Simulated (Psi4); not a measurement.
# CH2BNO (BH2(NCO)): CAM-B3LYP/cc-pVTZ (sweep point 3)

What is the vertical ionisation energy of CH2BNO (BH2(NCO)) at CAM-B3LYP/cc-pVTZ (sweep point 3)? 

Program for the calculation: Psi4 1.11.

4 further runs of the same task are left out: 4 set aside as unsound or not needed.

### Step 1. The molecule

CH2BNO has 6 atoms, charge 0, and is taken as a singlet. As SMILES, `[H]B([H])N=C=O`. The coordinates come from a GFN2-xTB relaxation.

Bond lengths: B1–N4 1.385 Å, N4–C5 1.187 Å, C5–O6 1.156 Å, B1–H2 1.170 Å, B1–H3 1.170 Å. Angles: B1–N4–C5 177.1°, N4–C5–O6 179.4°, H2–B1–N4 118.5°, H3–B1–N4 118.2°, H2–B1–H3 123.3°.

### Step 2. The energy at CAM-B3LYP/cc-pVTZ (sweep point 3)

input.in

```
memory 1600 MB

molecule mol {
  0 1
  B      0.548890     0.947870     0.000480
  H      1.716300     0.899820     0.062110
  H     -0.051350     1.951300    -0.035600
  N     -0.160020    -0.241430    -0.031680
  C     -0.739440    -1.277440    -0.009790
  O     -1.314390    -2.280120     0.014470
  symmetry c1
}

set basis cc-pVTZ
set puream true
set scf_type pk
set dft_radial_points 35
set dft_spherical_points 110

energy('cam-b3lyp')
print_variables()
```

Command:

```bash
$ psi4 input.in input.out -n 1
```

input.out:

```text
[...]
  Running in c1 symmetry.
[...]
  Nuclear repulsion =   90.568182142461907
[...]
  Multiplicity = 1
[...]
  Nalpha       = 14
  Nbeta        = 14
[...]
    Number of basis functions: 148
[...]
   @RKS iter   1:  -193.95550011240064   -6.12884e-01   4.85422e-03 DIIS/ADIIS
[...]
   @RKS iter   8:  -194.13964400950991   -1.94015e-07   5.95025e-07 DIIS
[...]
    Orbital Energies [Eh]
    ---------------------
    Doubly Occupied:
       1A    -19.263914     2A    -14.424586     3A    -10.407770
       4A     -6.858899     5A     -1.213089     6A     -1.046444
       7A     -0.735250     8A     -0.596139     9A     -0.566310
      10A     -0.563086    11A     -0.516774    12A     -0.467673
      13A     -0.408036    14A     -0.354507
[...]
  @RKS Final Energy:  -194.13964400950991
   => Energetics <=
    Nuclear Repulsion Energy =             90.5681821424619073
    One-Electron Energy =                -441.7060282585644586
    Two-Electron Energy =                 175.7844507654661470
    DFT Exchange-Correlation Energy =     -18.7862486588735074
    Empirical Dispersion Energy =           0.0000000000000000
    VV10 Nonlocal Energy =                  0.0000000000000000
    Total Energy =                       -194.1396440095099081
[...]
 Multipole Moments:
 ------------------------------------------------------------------------------------
     Multipole            Electronic (a.u.)      Nuclear  (a.u.)        Total (a.u.)
 ------------------------------------------------------------------------------------
 L = 1.  Multiply by 2.5417464519 to convert [e a0] to [Debye]
 Dipole X            :         -1.2272431            1.4412050            0.2139619
 Dipole Y            :         -2.1053127            2.4611697            0.3558570
 Dipole Z            :         -0.0319355            0.0295501           -0.0023854
 Magnitude           :                                                    0.4152344
[...]
```

Wall time 31 s (1 thread of Intel Xeon Platinum 8375C at 2.90GHz (Ice Lake), shared host); peak memory 1.1 GiB.

### Step 3. The doublet cation, same level

ch2bno.dat

```
memory 1.6 GB

molecule system {
  1 2
  B      0.548890     0.947870     0.000480
  H      1.716300     0.899820     0.062110
  H     -0.051350     1.951300    -0.035600
  N     -0.160020    -0.241430    -0.031680
  C     -0.739440    -1.277440    -0.009790
  O     -1.314390    -2.280120     0.014470
  units angstrom
  symmetry c1
}

set {
  basis                cc-pVTZ
  reference            uks
  puream               true
  scf_type             pk
  dft_radial_points    35
  dft_spherical_points 110
  maxiter              150
}

e, wfn = energy("cam-b3lyp", return_wfn=True)
```

Command:

```bash
$ psi4 ch2bno.dat ch2bno.out -n 1
```

ch2bno.out:

```text
[...]
  Running in c1 symmetry.
[...]
  Nuclear repulsion =   90.568182142461907
[...]
  Multiplicity = 2
[...]
  Nalpha       = 14
  Nbeta        = 13
[...]
    Number of basis functions: 148
[...]
   @UKS iter   1:  -193.63897370384697   -2.96357e-01   3.63424e-03 ADIIS/DIIS
[...]
   @UKS iter  10:  -193.74157874793826   -9.11145e-07   8.82341e-07 DIIS
[...]
   @S^2 Observed:                7.667986269E-01
[...]
    Orbital Energies [Eh]
    ---------------------
    Alpha Occupied:
       1A    -19.575572     2A    -14.753152     3A    -10.694302
       4A     -7.130262     5A     -1.502912     6A     -1.360965
       7A     -1.026770     8A     -0.872083     9A     -0.863631
      10A     -0.842092    11A     -0.785618    12A     -0.756879
      13A     -0.696174    14A     -0.656096
    Alpha Virtual:
      15A     -0.273262    16A     -0.182367    17A     -0.130963
      18A     -0.125821    19A     -0.048655    20A     -0.029674
      21A     -0.017870    22A     -0.000869    23A      0.026395
      24A      0.031562    25A      0.075053    26A      0.118132
[...]
  @UKS Final Energy:  -193.74157874793826
   => Energetics <=
    Nuclear Repulsion Energy =             90.5681821424619073
    One-Electron Energy =                -433.7696059385504554
    Two-Electron Energy =                 168.0090748382439472
    DFT Exchange-Correlation Energy =     -18.5492297900936869
    Empirical Dispersion Energy =           0.0000000000000000
    VV10 Nonlocal Energy =                  0.0000000000000000
    Total Energy =                       -193.7415787479382629
[...]
 Multipole Moments:
 ------------------------------------------------------------------------------------
     Multipole            Electronic (a.u.)      Nuclear  (a.u.)        Total (a.u.)
 ------------------------------------------------------------------------------------
 L = 1.  Multiply by 2.5417464519 to convert [e a0] to [Debye]
 Dipole X            :         -0.6743192            1.4412050            0.7668859
 Dipole Y            :         -1.1510651            2.4611697            1.3101046
 Dipole Z            :         -0.0249841            0.0295501            0.0045660
 Magnitude           :                                                    1.5180609
[...]
```

Wall time 46 s (1 thread of Intel Xeon Platinum 8375C at 2.90GHz (Ice Lake), shared host); peak memory 1.1 GiB.

### Step 4. Outcome

At CAM-B3LYP/cc-pVTZ (sweep point 3):

| quantity | value |
| --- | --- |
| singlet CH2BNO: total energy | -194.13964 Eh |
| singlet CH2BNO: dipole moment | 1.06 D |
| singlet CH2BNO: HOMO energy | -9.65 eV |
| singlet CH2BNO: LUMO energy | -0.77 eV |
| singlet CH2BNO: HOMO–LUMO gap | 8.88 eV |
| doublet cation: total energy | -193.74158 Eh |
| doublet cation: HOMO energy (highest over α and β) | -17.85 eV |
| doublet cation: LUMO energy (lowest over α and β) | -12.03 eV |
| doublet cation: ⟨S²⟩ | 0.767 |
| vertical ionisation energy (to the doublet cation) | 10.832 eV |

What this shows: The vertical ionisation energy comes to 10.83 eV (1045 kJ/mol). The negative HOMO energy of the first species, 9.65 eV, lies 1.19 eV below that difference.
